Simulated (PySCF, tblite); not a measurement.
# C₂H₅N₂PSi: diradical character, part 3 of 4

tblite 0.8.0 and PySCF 2.14.0. Atoms count from 0.

## 13. Diradical character: CASSCF and SC-NEVPT2/def2-SVP (2,2), geometry of multiplicity 1

Job settings and geometry (Å):

```
{"job": {"kind": "cas", "basis": "def2-SVP", "active": "magnetic"}, "charge": 0, "high_spin_multiplicity": 3}
Si    -1.892381    -1.357775    -0.353856
N     -1.928641     0.346735     0.144886
C     -0.701772     0.942455     0.289161
C      0.333273     0.092599     0.016703
P      2.071953     0.599019     0.123012
N     -0.136874    -1.162704    -0.335946
H     -2.758800     0.899372     0.322386
H     -0.598039     1.984563     0.592531
H      2.513033     0.069729    -1.132917
H      2.565426    -0.532372     0.849580
H      0.543669    -1.876382    -0.567468
```

With the program's defaults for keys left out, this is: CASSCF and SC-NEVPT2/def2-SVP spin states, gas phase.

Log:

```text
start orbitals: natural orbitals of the high-spin HF determinant (converged)
active space: 2 electrons in 2 orbitals, 29 closed; orbitals optimised for multiplicities 3 1
macro   0  E = -816.8207872031  dE =  0.000e+00  |g| = 1.883e-01
macro   1  E = -816.8246024789  dE = -3.815e-03  |g| = 8.198e-02
macro   2  E = -816.8252461172  dE = -6.436e-04  |g| = 2.270e-02
macro   3  E = -816.8253407430  dE = -9.463e-05  |g| = 1.129e-02
macro   4  E = -816.8253838461  dE = -4.310e-05  |g| = 6.809e-03
macro   5  E = -816.8254251861  dE = -4.134e-05  |g| = 6.681e-03
macro   6  E = -816.8254625201  dE = -3.733e-05  |g| = 7.225e-03
macro   7  E = -816.8254854760  dE = -2.296e-05  |g| = 4.758e-03
macro   8  E = -816.8254924208  dE = -6.945e-06  |g| = 2.039e-03
macro   9  E = -816.8254938689  dE = -1.448e-06  |g| = 1.070e-03
macro  10  E = -816.8254940684  dE = -1.995e-07  |g| = 6.142e-04
macro  11  E = -816.8254941155  dE = -4.710e-08  |g| = 1.524e-04
CASSCF converged, mean energy = -816.8254941155
2S+1 = 3  root 0  E(CAS) = -816.76277386  E(NEVPT2) = -817.55030213  occupations 1.000 1.000
2S+1 = 1  root 0  E(CAS) = -816.88821437  E(NEVPT2) = -817.69122513  occupations 1.969 0.031
2S+1 = 1  root 1  E(CAS) = -816.68696011  E(NEVPT2) = -817.51405855  occupations 1.523 0.477
2S+1 = 1  root 2  E(CAS) = -816.42221410  E(NEVPT2) = -817.35814752  occupations 1.995 0.005
D(spin-spin) = -0.0634 cm-1, E/D = 0.099
D(spin-orbit) = 0.0000 cm-1, D(total) = -0.0634 cm-1, E/D = 0.099
```

Run time: 10 s. Hardware: 1 thread of Intel Xeon at 2.70GHz, shared host; peak memory 0.43 GiB.

In short:

| quantity | value |
| --- | --- |
| low less high spin (NEVPT2) | -88.4 kcal/mol |
| diradical index y0 | 0.03 |
| zero-field D | -0.063 cm⁻¹ |

## 14. Diradical character: CASSCF and SC-NEVPT2/def2-SVP (6,6), geometry of multiplicity 1

Settings changed since step 13:

```diff
@@ -1,2 +1,2 @@
-{"job": {"kind": "cas", "basis": "def2-SVP", "active": "magnetic"}, "charge": 0, "high_spin_multiplicity": 3}
+{"job": {"kind": "cas", "basis": "def2-SVP", "active": "natural", "max": 8, "thr": 0.006, "orbitals": "low"}, "charge": 0, "high_spin_multiplicity": 3}
 Si    -1.892381    -1.357775    -0.353856
```

Method: CASSCF and SC-NEVPT2/def2-SVP spin states, gas phase.

Log:

```text
start orbitals: natural orbitals of the high-spin HF determinant (converged)
active space: 6 electrons in 6 orbitals, 27 closed; orbitals optimised for multiplicities 1
macro   0  E = -816.9048446004  dE =  0.000e+00  |g| = 3.583e-01
macro   1  E = -816.9217358407  dE = -1.689e-02  |g| = 1.189e-01
macro   2  E = -816.9243388390  dE = -2.603e-03  |g| = 4.274e-02
macro   3  E = -816.9253592676  dE = -1.020e-03  |g| = 2.852e-02
macro   4  E = -816.9264915875  dE = -1.132e-03  |g| = 5.317e-02
macro   5  E = -816.9274491640  dE = -9.576e-04  |g| = 6.047e-02
macro   6  E = -816.9289510365  dE = -1.502e-03  |g| = 6.840e-02
macro   7  E = -816.9324375942  dE = -3.487e-03  |g| = 4.197e-02
macro   8  E = -816.9344964176  dE = -2.059e-03  |g| = 3.826e-02
macro   9  E = -816.9352474741  dE = -7.511e-04  |g| = 1.869e-02
macro  10  E = -816.9358162906  dE = -5.688e-04  |g| = 1.624e-02
macro  11  E = -816.9360006731  dE = -1.844e-04  |g| = 1.428e-02
macro  12  E = -816.9361356426  dE = -1.350e-04  |g| = 8.622e-03
macro  13  E = -816.9363614441  dE = -2.258e-04  |g| = 1.570e-02
macro  14  E = -816.9368376513  dE = -4.762e-04  |g| = 3.756e-02
macro  15  E = -816.9373758772  dE = -5.382e-04  |g| = 6.555e-02
macro  16  E = -816.9387655312  dE = -1.390e-03  |g| = 2.692e-02
macro  17  E = -816.9392205711  dE = -4.550e-04  |g| = 1.176e-02
macro  18  E = -816.9394374978  dE = -2.169e-04  |g| = 1.394e-02
macro  19  E = -816.9397008078  dE = -2.633e-04  |g| = 1.674e-02
macro  20  E = -816.9398345188  dE = -1.337e-04  |g| = 1.216e-02
macro  21  E = -816.9399253899  dE = -9.087e-05  |g| = 5.298e-03
macro  22  E = -816.9399515323  dE = -2.614e-05  |g| = 3.855e-03
macro  23  E = -816.9399688093  dE = -1.728e-05  |g| = 3.122e-03
macro  24  E = -816.9399819745  dE = -1.317e-05  |g| = 2.921e-03
macro  25  E = -816.9399940044  dE = -1.203e-05  |g| = 2.718e-03
macro  26  E = -816.9399998464  dE = -5.842e-06  |g| = 1.819e-03
macro  27  E = -816.9400016644  dE = -1.818e-06  |g| = 7.666e-04
macro  28  E = -816.9400020904  dE = -4.260e-07  |g| = 3.663e-04
macro  29  E = -816.9400022176  dE = -1.273e-07  |g| = 2.488e-04
macro  30  E = -816.9400022409  dE = -2.328e-08  |g| = 1.036e-04
CASSCF converged, mean energy = -816.9400022409
2S+1 = 3  root 0  E(CAS) = -816.75013435  E(NEVPT2) = -817.50074460  occupations 1.997 1.924 1.002 1.000 0.048 0.029
2S+1 = 3  root 1  E(CAS) = -816.74496618  E(NEVPT2) = -817.50962544  occupations 1.997 1.924 1.000 0.998 0.081 0.001
2S+1 = 1  root 0  E(CAS) = -816.94000224  E(NEVPT2) = -817.68441656  occupations 1.994 1.929 1.929 0.072 0.045 0.030
2S+1 = 1  root 1  E(CAS) = -816.61855354  E(NEVPT2) = -817.48085482  occupations 1.943 1.911 1.056 0.958 0.093 0.038
2S+1 = 1  root 2  E(CAS) = -816.60007136  E(NEVPT2) = -817.39281104  occupations 1.997 1.590 1.002 0.998 0.411 0.003
D(spin-spin) = -0.3802 cm-1, E/D = 0.077
D(spin-orbit) = 0.0326 cm-1, D(total) = -0.3477 cm-1, E/D = 0.085
```

Run time: 10 s. Hardware: 1 thread of Intel Xeon at 2.70GHz, shared host; peak memory 0.43 GiB.

J and the spin gap of this run are not to be taken as properties: the orbitals were optimised for multiplicity 1 alone, so the other state lies too high.

## 15. Diradical character: HF/def2-SVP, geometry of multiplicity 1

Settings changed since step 14:

```diff
@@ -1,2 +1,2 @@
-{"job": {"kind": "cas", "basis": "def2-SVP", "active": "natural", "max": 8, "thr": 0.006, "orbitals": "low"}, "charge": 0, "high_spin_multiplicity": 3}
+{"job": {"kind": "bs", "xc": "HF", "basis": "def2-SVP", "rks": true, "grid": 1}, "charge": 0, "high_spin_multiplicity": 3}
 Si    -1.892381    -1.357775    -0.353856
```

Level: HF/def2-SVP high-spin, broken-symmetry and restricted single points, gas phase.

Log:

```text
high-spin state, multiplicity 3
final grid: 95112 points
cycle   1  E = -816.6651070655  dE =  1.336e+00  |g| = 3.726e-01  |ddm| = 2.650e+00
cycle   2  E = -816.7546507741  dE = -8.954e-02  |g| = 1.876e-01  |ddm| = 6.477e-01
cycle   3  E = -816.7744301144  dE = -1.978e-02  |g| = 6.353e-02  |ddm| = 2.768e-01
cycle   4  E = -816.7784373917  dE = -4.007e-03  |g| = 2.303e-02  |ddm| = 1.470e-01
cycle   5  E = -816.7791362513  dE = -6.989e-04  |g| = 1.281e-02  |ddm| = 5.316e-02
cycle   6  E = -816.7796178995  dE = -4.816e-04  |g| = 8.601e-03  |ddm| = 5.043e-02
cycle   7  E = -816.7799010418  dE = -2.831e-04  |g| = 5.162e-03  |ddm| = 4.151e-02
cycle   8  E = -816.7800275539  dE = -1.265e-04  |g| = 2.747e-03  |ddm| = 2.911e-02
cycle   9  E = -816.7800556458  dE = -2.809e-05  |g| = 1.420e-03  |ddm| = 1.210e-02
cycle  10  E = -816.7800636724  dE = -8.027e-06  |g| = 7.019e-04  |ddm| = 7.551e-03
cycle  11  E = -816.7800654025  dE = -1.730e-06  |g| = 3.372e-04  |ddm| = 3.845e-03
cycle  12  E = -816.7800658057  dE = -4.032e-07  |g| = 2.250e-04  |ddm| = 1.660e-03
cycle  13  E = -816.7800660009  dE = -1.951e-07  |g| = 1.745e-04  |ddm| = 9.559e-04
cycle  14  E = -816.7800661845  dE = -1.836e-07  |g| = 1.342e-04  |ddm| = 1.257e-03
cycle  15  E = -816.7800662908  dE = -1.063e-07  |g| = 1.107e-04  |ddm| = 8.536e-04
cycle  16  E = -816.7800663588  dE = -6.796e-08  |g| = 9.699e-05  |ddm| = 5.802e-04
cycle  17  E = -816.7800664351  dE = -7.632e-08  |g| = 8.768e-05  |ddm| = 5.878e-04
cycle  18  E = -816.7800665353  dE = -1.002e-07  |g| = 6.871e-05  |ddm| = 9.075e-04
cycle  19  E = -816.7800666273  dE = -9.202e-08  |g| = 5.403e-05  |ddm| = 1.049e-03
cycle  20  E = -816.7800667056  dE = -7.837e-08  |g| = 2.007e-05  |ddm| = 1.774e-03
cycle  21  E = -816.7800667104  dE = -4.798e-09  |g| = 1.150e-05  |ddm| = 3.537e-04
converged SCF energy = -816.7800667104

broken-symmetry state, M_S = 0, start: spins of the second site flipped
final grid: 45784 points
cycle   1  E = -816.8247218193  dE = -6.236e-02  |g| = 7.854e-02  |ddm| = 4.701e-01
cycle   2  E = -816.8505994931  dE = -2.588e-02  |g| = 5.915e-02  |ddm| = 2.867e-01
cycle   3  E = -816.8668876500  dE = -1.629e-02  |g| = 4.552e-02  |ddm| = 2.391e-01
cycle   4  E = -816.8790496724  dE = -1.216e-02  |g| = 3.255e-02  |ddm| = 2.594e-01
cycle   5  E = -816.8840618983  dE = -5.012e-03  |g| = 2.220e-02  |ddm| = 1.606e-01
cycle   6  E = -816.8863368915  dE = -2.275e-03  |g| = 1.689e-02  |ddm| = 9.912e-02
cycle   7  E = -816.8883537643  dE = -2.017e-03  |g| = 1.055e-02  |ddm| = 1.172e-01
cycle   8  E = -816.8891696900  dE = -8.159e-04  |g| = 6.864e-03  |ddm| = 9.685e-02
cycle   9  E = -816.8893175685  dE = -1.479e-04  |g| = 3.511e-03  |ddm| = 2.815e-02
cycle  10  E = -816.8893826248  dE = -6.506e-05  |g| = 1.581e-03  |ddm| = 2.930e-02
cycle  11  E = -816.8893889185  dE = -6.294e-06  |g| = 8.835e-04  |ddm| = 6.468e-03
cycle  12  E = -816.8893915070  dE = -2.589e-06  |g| = 7.126e-04  |ddm| = 2.951e-03
cycle  13  E = -816.8893937134  dE = -2.206e-06  |g| = 6.445e-04  |ddm| = 2.732e-03
cycle  14  E = -816.8893969279  dE = -3.214e-06  |g| = 5.656e-04  |ddm| = 4.144e-03
cycle  15  E = -816.8894033000  dE = -6.372e-06  |g| = 4.073e-04  |ddm| = 1.058e-02
cycle  16  E = -816.8894071426  dE = -3.843e-06  |g| = 2.455e-04  |ddm| = 1.080e-02
cycle  17  E = -816.8894082868  dE = -1.144e-06  |g| = 9.355e-05  |ddm| = 7.954e-03
cycle  18  E = -816.8894083432  dE = -5.647e-08  |g| = 5.178e-05  |ddm| = 1.479e-03
cycle  19  E = -816.8894083512  dE = -7.925e-09  |g| = 3.132e-05  |ddm| = 4.452e-04
converged SCF energy = -816.8894083512

<S^2> high spin = 2.0729, broken symmetry = 0.0000
E(HS) - E(BS) = 23997.72 cm-1
J_noodleman = -23997.72 cm-1
J_unprojected = -11998.86 cm-1
J_yamaguchi = -11577.09 cm-1

restricted closed-shell singlet
final grid: 45784 points
cycle   1  E = -816.8787450378  dE = -2.459e-02  |g| = 1.934e-01  |ddm| = 7.082e-01
cycle   2  E = -816.8852853502  dE = -6.540e-03  |g| = 1.234e-01  |ddm| = 3.340e-01
cycle   3  E = -816.8893045029  dE = -4.019e-03  |g| = 1.146e-02  |ddm| = 1.288e-01
cycle   4  E = -816.8893756483  dE = -7.115e-05  |g| = 5.602e-03  |ddm| = 2.424e-02
cycle   5  E = -816.8894031416  dE = -2.749e-05  |g| = 2.072e-03  |ddm| = 1.741e-02
cycle   6  E = -816.8894072285  dE = -4.087e-06  |g| = 9.063e-04  |ddm| = 5.928e-03
cycle   7  E = -816.8894082930  dE = -1.064e-06  |g| = 2.828e-04  |ddm| = 3.686e-03
cycle   8  E = -816.8894083535  dE = -6.055e-08  |g| = 9.180e-05  |ddm| = 8.253e-04
cycle   9  E = -816.8894083574  dE = -3.916e-09  |g| = 1.824e-05  |ddm| = 1.744e-04
converged SCF energy = -816.8894083574
```

Run time: 5.8 s. Hardware: 1 thread of Intel Xeon at 2.70GHz, shared host; peak memory 0.43 GiB.

The broken-symmetry state collapsed to a closed shell, so its J has no meaning.

Key values:

| quantity | value |
| --- | --- |
| closed shell less high spin | -68.6 kcal/mol |

## 16. Diradical character: TPSSh/def2-SVP, geometry of multiplicity 1

Settings changed since step 15:

```diff
@@ -1,2 +1,2 @@
-{"job": {"kind": "bs", "xc": "HF", "basis": "def2-SVP", "rks": true, "grid": 1}, "charge": 0, "high_spin_multiplicity": 3}
+{"job": {"kind": "bs", "xc": "TPSSh", "basis": "def2-SVP", "rks": true, "grid": 2}, "charge": 0, "high_spin_multiplicity": 3}
 Si    -1.892381    -1.357775    -0.353856
```

With the program's defaults for keys left out, this is: TPSSh/def2-SVP high-spin, broken-symmetry and restricted single points, gas phase.

Log:

```text
high-spin state, multiplicity 3
final grid: 95112 points
cycle   1  E = -819.1699113189  dE = -2.528e-02  |g| = 1.097e-01  |ddm| = 6.940e-01
cycle   2  E = -819.1491249245  dE =  2.079e-02  |g| = 2.249e-01  |ddm| = 4.246e-01
cycle   3  E = -819.1769272779  dE = -2.780e-02  |g| = 3.048e-02  |ddm| = 3.123e-01
cycle   4  E = -819.1773852782  dE = -4.580e-04  |g| = 1.001e-02  |ddm| = 3.743e-02
cycle   5  E = -819.1774601661  dE = -7.489e-05  |g| = 8.269e-03  |ddm| = 3.960e-02
cycle   6  E = -819.1775216885  dE = -6.152e-05  |g| = 3.370e-03  |ddm| = 1.887e-02
cycle   7  E = -819.1775501269  dE = -2.844e-05  |g| = 1.845e-03  |ddm| = 2.473e-02
cycle   8  E = -819.1775619110  dE = -1.178e-05  |g| = 1.031e-03  |ddm| = 2.225e-02
cycle   9  E = -819.1775646205  dE = -2.710e-06  |g| = 4.302e-04  |ddm| = 1.029e-02
cycle  10  E = -819.1775649174  dE = -2.969e-07  |g| = 2.296e-04  |ddm| = 3.667e-03
cycle  11  E = -819.1775649596  dE = -4.222e-08  |g| = 1.672e-04  |ddm| = 1.618e-03
cycle  12  E = -819.1775649711  dE = -1.150e-08  |g| = 7.839e-05  |ddm| = 4.489e-04
cycle  13  E = -819.1775649780  dE = -6.942e-09  |g| = 4.001e-05  |ddm| = 3.984e-04
converged SCF energy = -819.1775649780

broken-symmetry state, M_S = 0, start: spins of the second site flipped
final grid: 95112 points
cycle   1  E = -819.2772478092  dE = -1.064e-01  |g| = 1.596e-01  |ddm| = 1.129e+00
cycle   2  E = -819.2286323113  dE =  4.862e-02  |g| = 3.245e-01  |ddm| = 7.073e-01
cycle   3  E = -819.2999350168  dE = -7.130e-02  |g| = 2.562e-02  |ddm| = 4.307e-01
cycle   4  E = -819.3005356847  dE = -6.007e-04  |g| = 2.230e-02  |ddm| = 5.593e-02
cycle   5  E = -819.3010140565  dE = -4.784e-04  |g| = 8.212e-03  |ddm| = 4.356e-02
cycle   6  E = -819.3011163939  dE = -1.023e-04  |g| = 8.442e-03  |ddm| = 3.033e-02
cycle   7  E = -819.3011727234  dE = -5.633e-05  |g| = 2.340e-03  |ddm| = 1.663e-02
cycle   8  E = -819.3011779446  dE = -5.221e-06  |g| = 1.098e-03  |ddm| = 6.682e-03
cycle   9  E = -819.3011786278  dE = -6.832e-07  |g| = 3.813e-04  |ddm| = 1.520e-03
cycle  10  E = -819.3011787348  dE = -1.070e-07  |g| = 1.921e-04  |ddm| = 8.069e-04
cycle  11  E = -819.3011787641  dE = -2.934e-08  |g| = 8.087e-05  |ddm| = 4.040e-04
cycle  12  E = -819.3011787753  dE = -1.113e-08  |g| = 3.660e-05  |ddm| = 2.744e-04
cycle  13  E = -819.3011787766  dE = -1.294e-09  |g| = 1.657e-05  |ddm| = 7.163e-05
converged SCF energy = -819.3011787766

<S^2> high spin = 2.0119, broken symmetry = 0.0000
E(HS) - E(BS) = 27130.09 cm-1
J_noodleman = -27130.09 cm-1
J_unprojected = -13565.05 cm-1
J_yamaguchi = -13484.88 cm-1

restricted closed-shell singlet
final grid: 95112 points
cycle   1  E = -819.1934206286  dE =  8.343e-02  |g| = 5.647e-01  |ddm| = 1.134e+00
cycle   2  E = -819.0021313770  dE =  1.913e-01  |g| = 9.770e-01  |ddm| = 2.034e+00
cycle   3  E = -819.2986296400  dE = -2.965e-01  |g| = 7.419e-02  |ddm| = 1.281e+00
cycle   4  E = -819.3005393065  dE = -1.910e-03  |g| = 4.627e-02  |ddm| = 2.223e-01
cycle   5  E = -819.3010672792  dE = -5.280e-04  |g| = 2.055e-02  |ddm| = 6.716e-02
cycle   6  E = -819.3011711564  dE = -1.039e-04  |g| = 5.291e-03  |ddm| = 2.619e-02
cycle   7  E = -819.3011776706  dE = -6.514e-06  |g| = 2.086e-03  |ddm| = 6.948e-03
cycle   8  E = -819.3011787499  dE = -1.079e-06  |g| = 3.174e-04  |ddm| = 2.362e-03
cycle   9  E = -819.3011787733  dE = -2.335e-08  |g| = 1.135e-04  |ddm| = 4.989e-04
cycle  10  E = -819.3011787766  dE = -3.289e-09  |g| = 4.404e-05  |ddm| = 1.536e-04
converged SCF energy = -819.3011787766
```

Run time: 80 s. Hardware: 1 thread of Intel Xeon at 2.70GHz, shared host; peak memory 0.57 GiB.

The broken-symmetry state collapsed to a closed shell, so its J has no meaning.

Key values:

| quantity | value |
| --- | --- |
| closed shell less high spin | -77.6 kcal/mol |

## 17. Diradical character: M06/def2-SVP, geometry of multiplicity 1

Settings changed since step 16:

```diff
@@ -1,2 +1,2 @@
-{"job": {"kind": "bs", "xc": "TPSSh", "basis": "def2-SVP", "rks": true, "grid": 2}, "charge": 0, "high_spin_multiplicity": 3}
+{"job": {"kind": "bs", "xc": "M06", "basis": "def2-SVP", "rks": true, "grid": 2}, "charge": 0, "high_spin_multiplicity": 3}
 Si    -1.892381    -1.357775    -0.353856
```

Method: M06/def2-SVP high-spin, broken-symmetry and restricted single points, gas phase.

Log:

```text
high-spin state, multiplicity 3
final grid: 95112 points
cycle   1  E = -818.9638769124  dE = -3.815e-02  |g| = 7.709e-02  |ddm| = 6.968e-01
cycle   2  E = -818.9630275542  dE =  8.494e-04  |g| = 9.426e-02  |ddm| = 2.110e-01
cycle   3  E = -818.9680295236  dE = -5.002e-03  |g| = 2.346e-02  |ddm| = 1.452e-01
cycle   4  E = -818.9684163350  dE = -3.868e-04  |g| = 1.115e-02  |ddm| = 4.055e-02
cycle   5  E = -818.9687223223  dE = -3.060e-04  |g| = 7.062e-03  |ddm| = 8.021e-02
cycle   6  E = -818.9689103493  dE = -1.880e-04  |g| = 5.220e-03  |ddm| = 5.763e-02
cycle   7  E = -818.9690811020  dE = -1.708e-04  |g| = 4.727e-03  |ddm| = 6.997e-02
cycle   8  E = -818.9692606103  dE = -1.795e-04  |g| = 4.326e-03  |ddm| = 1.129e-01
cycle   9  E = -818.9693153449  dE = -5.473e-05  |g| = 2.324e-03  |ddm| = 6.235e-02
cycle  10  E = -818.9693271074  dE = -1.176e-05  |g| = 6.425e-04  |ddm| = 3.585e-02
cycle  11  E = -818.9693273782  dE = -2.709e-07  |g| = 4.489e-04  |ddm| = 2.655e-03
cycle  12  E = -818.9693276999  dE = -3.217e-07  |g| = 1.875e-04  |ddm| = 4.610e-03
cycle  13  E = -818.9693278104  dE = -1.105e-07  |g| = 9.293e-05  |ddm| = 1.326e-03
cycle  14  E = -818.9693278513  dE = -4.089e-08  |g| = 6.623e-05  |ddm| = 1.111e-03
cycle  15  E = -818.9693278700  dE = -1.871e-08  |g| = 4.185e-05  |ddm| = 4.301e-04
cycle  16  E = -818.9693278834  dE = -1.340e-08  |g| = 2.802e-05  |ddm| = 4.540e-04
cycle  17  E = -818.9693278995  dE = -1.611e-08  |g| = 2.099e-05  |ddm| = 8.144e-04
cycle  18  E = -818.9693279030  dE = -3.476e-09  |g| = 1.029e-05  |ddm| = 3.076e-04
converged SCF energy = -818.9693279030

broken-symmetry state, M_S = 0, start: spins of the second site flipped
final grid: 95112 points
cycle   1  E = -819.0778415991  dE = -1.150e-01  |g| = 1.393e-01  |ddm| = 1.046e+00
cycle   2  E = -819.0705858939  dE =  7.256e-03  |g| = 2.137e-01  |ddm| = 5.433e-01
cycle   3  E = -819.0997084362  dE = -2.912e-02  |g| = 2.620e-02  |ddm| = 2.758e-01
cycle   4  E = -819.1010860569  dE = -1.378e-03  |g| = 2.094e-02  |ddm| = 7.670e-02
cycle   5  E = -819.1017712290  dE = -6.852e-04  |g| = 9.380e-03  |ddm| = 5.683e-02
cycle   6  E = -819.1019606463  dE = -1.894e-04  |g| = 6.705e-03  |ddm| = 3.837e-02
cycle   7  E = -819.1020015383  dE = -4.089e-05  |g| = 2.901e-03  |ddm| = 1.439e-02
cycle   8  E = -819.1020102218  dE = -8.684e-06  |g| = 9.959e-04  |ddm| = 6.729e-03
cycle   9  E = -819.1020117204  dE = -1.499e-06  |g| = 5.715e-04  |ddm| = 2.558e-03
cycle  10  E = -819.1020122634  dE = -5.431e-07  |g| = 2.868e-04  |ddm| = 1.451e-03
cycle  11  E = -819.1020124408  dE = -1.774e-07  |g| = 1.943e-04  |ddm| = 9.922e-04
cycle  12  E = -819.1020125134  dE = -7.265e-08  |g| = 6.213e-05  |ddm| = 7.526e-04
cycle  13  E = -819.1020125204  dE = -6.938e-09  |g| = 2.204e-05  |ddm| = 2.254e-04
converged SCF energy = -819.1020125204

<S^2> high spin = 2.0057, broken symmetry = 0.0000
E(HS) - E(BS) = 29120.91 cm-1
J_noodleman = -29120.91 cm-1
J_unprojected = -14560.45 cm-1
J_yamaguchi = -14518.92 cm-1

restricted closed-shell singlet
final grid: 95112 points
cycle   1  E = -819.0378501375  dE =  4.019e-02  |g| = 4.533e-01  |ddm| = 9.969e-01
cycle   2  E = -818.9591127006  dE =  7.874e-02  |g| = 6.964e-01  |ddm| = 1.418e+00
cycle   3  E = -819.1014364372  dE = -1.423e-01  |g| = 3.744e-02  |ddm| = 8.315e-01
cycle   4  E = -819.1019016690  dE = -4.652e-04  |g| = 1.982e-02  |ddm| = 1.099e-01
cycle   5  E = -819.1019892485  dE = -8.758e-05  |g| = 9.521e-03  |ddm| = 3.038e-02
cycle   6  E = -819.1020108052  dE = -2.156e-05  |g| = 2.452e-03  |ddm| = 1.113e-02
cycle   7  E = -819.1020122920  dE = -1.487e-06  |g| = 9.147e-04  |ddm| = 3.231e-03
cycle   8  E = -819.1020124966  dE = -2.046e-07  |g| = 2.574e-04  |ddm| = 1.105e-03
cycle   9  E = -819.1020125188  dE = -2.219e-08  |g| = 9.348e-05  |ddm| = 5.161e-04
cycle  10  E = -819.1020125209  dE = -2.133e-09  |g| = 2.962e-05  |ddm| = 1.308e-04
converged SCF energy = -819.1020125209
```

Run time: 97 s. Hardware: 1 thread of Intel Xeon at 2.70GHz, shared host; peak memory 0.57 GiB.

The broken-symmetry state collapsed to a closed shell, so its J has no meaning.

In short:

| quantity | value |
| --- | --- |
| closed shell less high spin | -83.3 kcal/mol |

(Continued in part 4 of 4.)
